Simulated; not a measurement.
# LuP: a single-point run

Aim: a sound single-point run of LuP. The structure is shown as the input types it.

Method: density functional or hybrid calculation with the settings of its input, plane waves (as first typed).

6 further runs of the same task are left out: 6 that didn't finish.

## 1. Starting point

Symmetry: Fm-3m, No. 225, cubic system. The conventional cell has a = 5.520 Å, b = 5.520 Å, c = 5.520 Å, α = 90.00°, β = 90.00°, γ = 90.00°. Lu (site symmetry m-3m) has 6 P at 2.76 Å as nearest neighbours. P (site symmetry m-3m) has 6 Lu at 2.76 Å as nearest neighbours.

The input asks for a charge of +0.1 e on the cell.

Structure file:

```cif
data_structure
_symmetry_space_group_name_H-M 'Fm-3m'
_symmetry_Int_Tables_number 225
_cell_length_a 5.5199
_cell_length_b 5.5199
_cell_length_c 5.5199
_cell_angle_alpha 90.000
_cell_angle_beta 90.000
_cell_angle_gamma 90.000
_cell_volume 168.19
loop_
_atom_site_label
_atom_site_type_symbol
_atom_site_symmetry_multiplicity
_atom_site_Wyckoff_symbol
_atom_site_fract_x
_atom_site_fract_y
_atom_site_fract_z
_atom_site_occupancy
Lu1 Lu 4 a 0.00000 0.00000 0.00000 1
P1 P 4 b 0.50000 0.00000 0.00000 1
```

## 2. The calculation

input.yaml reads:

```yaml
crystal:
  lattice:
    - [0.0, 2.7599572956, 2.7599572956]
    - [2.7599572956, 0.0, 2.7599572956]
    - [2.7599572956, 2.7599572956, 0.0]
  atoms:
    - { symbol: Lu, position: [0.0, 0.0, 0.0] }
    - { symbol: P, position: [0.5, 0.5, 0.5] }
kpoints:
  mp_grid: { grid: [6, 6, 6] }
hamiltonian:
  xc: r2scan
scf:
  occupations: { method: fermi_dirac, width: 0.02 }
  n_extra_bands: 4
  max_iter: 81
output:
  forces: true
  stress: true
  eigenvalues: true
total_charge: 0.1
```

Command:

```console
dft run input.yaml --threads 4 --pin off --max-ram 3686MiB --backend cpu --events-out ev --progress --plain --runs-dir out
```

The log of the run:

```text
Warning: RAYON_NUM_THREADS=4 ignored (pool sized by the plan → 4); use --threads N
scf.n_extra_bands = 4 over 15 filled bands (N_el = 29.9): the run solves 19 bands
Engine: dft, x86_64-unknown-linux-gnu
Pseudopotentials: kind: paw
Pseudopotential: Lu, paw, valence charge 25, recommended cutoff 500 eV (meta_gga), Lu.paw
Pseudopotential: P, paw, valence charge 5, recommended cutoff 500 eV (meta_gga), P.paw
Functional definition: r2SCAN
  parameter k0 = 0.174
  parameter k1 = 0.065
  parameter a1 = 4.9479
  exchange = r2scan_x(k0 = k0, k1 = k1, a1 = a1)
  correlation = r2scan_c
Crystal: 2 atoms, lattice volume = 42.047 Å³
Basis set: ecut = 500 eV, 1067 PW (Γ), exchange–correlation on 120×120×120 points (64 copies of the dense FFT grid, shifted against one another)
Bands: 19, of which v1, the nominal top of the filled ones, is band 15 counted from 1 (14 counted from 0)
Symmetry: 48 space group operations
Space group: Fm-3m (ITA 225), of the structure as read, at distance tolerance 3.5e-5 Å
k-points: 16 of 216
Non-local potential: Lu, projectors of the file, l = 0: 3, l = 1: 2, l = 2: 2, l = 3: 3
Non-local potential: P, projectors of the file, l = 0: 2, l = 1: 2, l = 2: 2
PAW form: soft (Blöchl's): semilocal exchange-correlation on the pseudo side does not see the compensation charge
PAW frozen core: Lu, regenerated for the run's functional (the file was generated under x = pbe(κ = 0.804, μ = 0.2195149727645171), c = pbe(β = 0.06672455060314922))
PAW frozen core: P, regenerated for the run's functional (the file was generated under x = pbe(κ = 0.804, μ = 0.2195149727645171), c = pbe(β = 0.06672455060314922))
PAW one-centre angular grid: Lu, 974 points (default); XC on 160 Gauss nodes
PAW one-centre angular grid: P, 302 points (default); XC on 160 Gauss nodes
Initial density: superposition of atomic densities (neutral atoms scaled as one to the charged cell's electrons: chi_scale 0, normalization atom), corrected by the library's trained network
Initial wavefunctions: pseudopotential atomic-orbital guess
Functional: x = r2scan, c = r2scan; τ floored in thin density (d = 2e-4 eV/Å³)
SCF iter   1: F=—  HF=-15507.784969 eV  |F-HF|=—  |Δ(HF+E_count)|=         —  Δρ=2.57e-2  dr2=2.62e-1  dr2_τ=4.04e-2  ethr=1.77e-3  ⟨swp⟩=5.8  Hψ=1563  notcnv=0
preconditioner: auto → none  [insulator: Δε(μ)=0.077 eV  Ē_g=14.365 eV  σ=0.020 eV  W_gap=0.74  n_scr=14 (ndim 8)  ℏωp=30.2 eV  f_vac=0.000  D(μ)=0.78/eV (n_scr^D=0)  ε∞_Penn≈5.4]
SCF iter   2: F=—  HF=-15507.741532 eV  |F-HF|=—  |Δ(HF+E_count)|=   4.34e-2  Δρ=1.14e-2  dr2=5.99e-2  dr2_τ=1.55e-2  ethr=8.76e-4  ⟨swp⟩=3.3  Hψ=803  notcnv=0  defer=1
SCF iter   3: F=—  HF=-15507.688593 eV  |F-HF|=—  |Δ(HF+E_count)|=   5.29e-2  Δρ=3.87e-3  dr2=5.72e-3  dr2_τ=1.35e-4  ethr=2.00e-4  ⟨swp⟩=3.0  Hψ=794  notcnv=0  defer=1
SCF iter   4: F=—  HF=-15507.688712 eV  |F-HF|=—  |Δ(HF+E_count)|=   1.18e-4  Δρ=1.30e-3  dr2=2.98e-4  dr2_τ=7.73e-5  ethr=1.91e-5  ⟨swp⟩=2.1  Hψ=737  notcnv=0  defer=1
SCF iter   5: F=—  HF=-15507.689140 eV  |F-HF|=—  |Δ(HF+E_count)|=   4.28e-4  Δρ=6.31e-4  dr2=1.13e-4  dr2_τ=1.05e-5  ethr=9.98e-7  ⟨swp⟩=2.0  Hψ=540  notcnv=0  defer=1
SCF iter   6: F=—  HF=-15507.689306 eV  |F-HF|=—  |Δ(HF+E_count)|=   1.66e-4  Δρ=1.87e-4  dr2=2.16e-5  dr2_τ=9.41e-7  ethr=3.78e-7  ⟨swp⟩=2.2  Hψ=532  notcnv=0  defer=1
SCF iter   7: F=—  HF=-15507.689294 eV  |F-HF|=—  |Δ(HF+E_count)|=   1.21e-5  Δρ=2.78e-5  dr2=4.50e-7  dr2_τ=6.02e-9  ethr=7.22e-8  ⟨swp⟩=2.0  Hψ=540  notcnv=0  defer=1
SCF iter   8: F=-15507.689294 eV  HF=-15507.689294 eV  |F-HF|=4.33e-10  |Δ(HF+E_count)|=   4.73e-8  Δρ=1.81e-6  dr2=9.67e-10  dr2_τ=1.17e-10  ethr=3.34e-10  ⟨swp⟩=8.2  Hψ=1743  notcnv=0
SCF 1 converged in 8 iterations: F = -15507.689294 eV  dr2 = 9.67e-10
SCF converged after 8 iterations
Free energy (F): -15507.689294 eV
Harris-Foulkes:  -15507.689294 eV  (|F-HF|=4.33e-10)
Internal energy: -15507.687767 eV  (E = F + TS)
E sigma→0 (E₀):  -15507.688530 eV
Entropy (-TS):   -0.001527 eV (-0.764 meV/atom)
Fermi energy:    12.141192 eV
--- Per-component energies (eV) ---
  E_band       = -3.144149
  E_kinetic    = 489.927901
  E_local      = -7138.223489  (includes V_loc(G=0)·N_el)
  E_nonlocal   = 601.726236
  E_hartree    = 3013.144909
  E_xc         = -274.009525
  E_vxc        = -358.234448  (∫ρ·V_xc dr)
  E_paw        = -7958.365948  (= ΣΔE_a)
  E_vpaw       = 356.793128  (= ΣTr[D̂ρ^β])
  E_aug_tail   = 0.000014  (compensation charges beyond the density's cutoff)
  E_vtau       = 18.578266  (kinetic-family band-sum trace: ∫τ·v_τ [+ j·A + Jᵃ·Aᵃ] dr)
  E_ewald      = -4242.474545
  E_core_change = 0.586681  (= ΣΔE_core)
  E_smearing   = -0.001527  (= −TS)
  E_closure    = -0.000000  (closes the sum)
  E_deformation_potential = 1.983761  (in the stress; not in F)
  Σ components = -15507.689294   (vs F -15507.689294, Δ=0.00e0)
--- Forces (eV/Å), atoms counted from 1 ---
  atom   1  Lu    -0.00000000     0.00000000    -0.00000000
  atom   2  P      0.00000000    -0.00000000    -0.00000000
  max |Σ_I F_I| component: 6.08e-31 eV/Å
--- Stress (GPa, compression-positive) ---
        2.131307      -0.000000      -0.000000
        0.000000       2.131307       0.000000
       -0.000000      -0.000000       2.131307
  P = ⅓ Tr σ = 2.1313 GPa (21.313 kbar)
--- Band table (eV; the first three rows and the last of 16) ---
  k-point 0: bands = ["-44.8373", "-14.8228", "-14.8228", "-14.8228", "0.9192", "7.9119", "7.9119", "7.9119", "7.9785", "8.0298", "8.0298", "8.0298", "13.0374", "13.0374", "13.0374", "14.4003", "14.4003", "14.4003", "15.1643"]
  k-point 1: bands = ["-44.8358", "-14.8702", "-14.8276", "-14.8276", "1.3093", "7.8965", "7.9301", "7.9301", "7.9842", "8.0191", "8.0191", "8.0303", "11.0678", "11.8436", "11.8436", "14.9874", "14.9874", "15.0154", "16.8527"]
  k-point 2: bands = ["-44.8330", "-14.9629", "-14.8372", "-14.8372", "2.2761", "7.8172", "7.9758", "7.9758", "7.9958", "8.0009", "8.0009", "8.0312", "8.7385", "10.6767", "10.6767", "15.7492", "16.3694", "16.3694", "19.5510"]
  k-point 15: bands = ["-44.8297", "-14.9542", "-14.9083", "-14.8894", "2.6618", "7.9368", "7.9567", "7.9892", "8.0039", "8.0073", "8.0166", "8.0210", "9.4099", "10.1616", "10.2135", "14.5385", "16.4878", "17.4862", "18.4326"]
```

It took 3.2 s on 4 threads of an x86-64 CPU, shared host; peak memory 0.46 GiB.

## 3. Checking the result

This run ends as converged. Convergence says nothing about whether the input makes sense.

In the input, total_charge is 0.1. The net charge is not the one intended, so the run treats another number of electrons.

To check: delete total_charge (the default then holds).

## 4. Second run, to compare

Level of this run: DFT, r2SCAN, plane waves, PAW.

Besides the cure, the input differs in scf.max_iter.

Edit input.yaml of step 2 so:

```diff
@@ -15,3 +15,2 @@
   n_extra_bands: 4
-  max_iter: 81
 output:
@@ -20,2 +19 @@
   eigenvalues: true
-total_charge: 0.1
```

Command:

```console
dft run input.yaml --threads 4 --pin off --max-ram 3686MiB --backend cpu --events-out ev --progress --plain --runs-dir out
```

Excerpt of the output:

```text
[...]
Basis set: ecut = 500 eV, 1067 PW (Γ), exchange–correlation on 120×120×120 points (64 copies of the dense FFT grid, shifted against one another)
[...]
k-points: 16 of 216
[...]
SCF iter   1: F=—  HF=-15506.461331 eV  |F-HF|=—  |Δ(HF+E_count)|=         —  Δρ=8.89e-3  dr2=2.32e-2  dr2_τ=2.33e-2  ethr=1.77e-3  ⟨swp⟩=5.7  Hψ=1566  notcnv=0
preconditioner: auto → none  [insulator: Δε(μ)=0.416 eV  Ē_g=13.875 eV  σ=0.020 eV  W_gap=1.00  n_scr=14 (ndim 8)  ℏωp=30.3 eV  f_vac=0.000  D(μ)=0.00/eV (n_scr^D=0)  ε∞_Penn≈5.8]
SCF iter   2: F=—  HF=-15506.483975 eV  |F-HF|=—  |Δ(HF+E_count)|=   2.26e-2  Δρ=7.52e-3  dr2=1.71e-2  dr2_τ=3.23e-3  ethr=7.74e-5  ⟨swp⟩=4.3  Hψ=944  notcnv=0  defer=1
[...]
SCF iter   6: F=—  HF=-15506.472317 eV  |F-HF|=—  |Δ(HF+E_count)|=   7.09e-7  Δρ=1.90e-5  dr2=1.74e-7  dr2_τ=4.15e-8  ethr=5.37e-9  ⟨swp⟩=2.1  Hψ=542  notcnv=0  defer=1
SCF iter   7: F=-15506.472317 eV  HF=-15506.472317 eV  |F-HF|=5.17e-10  |Δ(HF+E_count)|=   1.77e-8  Δρ=2.47e-6  dr2=1.43e-9  dr2_τ=6.62e-10  ethr=3.33e-10  ⟨swp⟩=6.8  Hψ=1612  notcnv=0
[...]
SCF converged after 7 iterations
Free energy (F): -15506.472317 eV
[...]
E sigma→0 (E₀):  -15506.472317 eV
[...]
Fermi energy:    12.366820 eV
[...]
  P = ⅓ Tr σ = 0.1081 GPa (1.081 kbar)
[...]
```

Wall time 3.7 s (4 threads of an x86-64 CPU, shared host); peak memory 0.46 GiB.

```csv
run,ending,energy change,pressure (GPa),gap (eV),force (eV/Å),cycles,time
first try,converged,not comparable,2.1,0.00,0.00,8,3.2 s
second try,converged,-,0.1,0.00,0.00,7,3.7 s
```

## 5. Summary of results

| quantity | value |
| --- | --- |
| first try | converged, 8 SCF cycles |
| fault in the input | wrong charge |
| second try | converged, 7 SCF cycles |
| energy (zero set by the potentials) | -15506.4723 eV |
| pressure | 0.11 GPa |
| gap on the mesh | none (metal on this mesh) |
| largest force | 0.000 eV/Å |

Both runs converge, but their results differ; on mending, the pressure goes from 2.1 to 0.1 GPa. Only the second answers the question as it was meant.
